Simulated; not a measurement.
# SbRu: the cost of one run

Method: DFT PBE, scalar-relativistic, plane waves, PAW.

## 1. The system as given

Symmetry: Cmmm, No. 65, orthorhombic system. The conventional cell has a = 4.155 Å, b = 5.364 Å, c = 5.368 Å, α = 90.00°, β = 90.00°, γ = 90.00°. Around Sb (site symmetry mmm) lie 4 Sb at 3.39 Å and 8 Pb at 3.39 to 3.79 Å. Pb (site symmetry mmm) is surrounded by 4 Pb at 3.39 Å and 8 Sb at 3.39 to 3.79 Å.

Structure file:

```
CELL_PARAMETERS angstrom
2.07742 -2.68175 0.00000
2.07742 2.68175 0.00000
0.00000 0.00000 5.36762
ATOMIC_POSITIONS crystal
Sb 0.50000 0.50000 0.50000
Pb 0.00000 0.00000 0.00000
```

It goes back to an entry of the Materials Project, which need not be the stable form.

This cell was relaxed beforehand with the same method: volume 29.90 Å³/atom, gap on the mesh none (metal).

## 2. Pb → Ru: the starting cell

The start of SbRu: fractional positions of relaxed SbPb, cell scaled by 1.000, a guess from tabulated radii.

## 3. Probe: one point at the start (SbRu)

input.yaml

```yaml
crystal:
  lattice:
    - [2.0774170173, -2.6817519721, 0.0]
    - [2.0774170173, 2.6817519721, 0.0]
    - [0.0, 0.0, 5.3676221842]
  atoms:
    - { symbol: Sb, position: [0.5, 0.5, 0.5] }
    - { symbol: Ru, position: [0.0, 0.0, 0.0] }
basis:
  ecutwfc: 420
kpoints:
  mp_grid: { grid: [6, 6, 4] }
hamiltonian:
  xc: pbe
scf:
  occupations: { method: gaussian, width: 0.1 }
output:
  forces: true
  stress: true
  eigenvalues: true
```

What time and memory should one allow on 1 thread of an x86-64 CPU, shared host?

About 2.3 s, with a peak of 0.4 GiB.
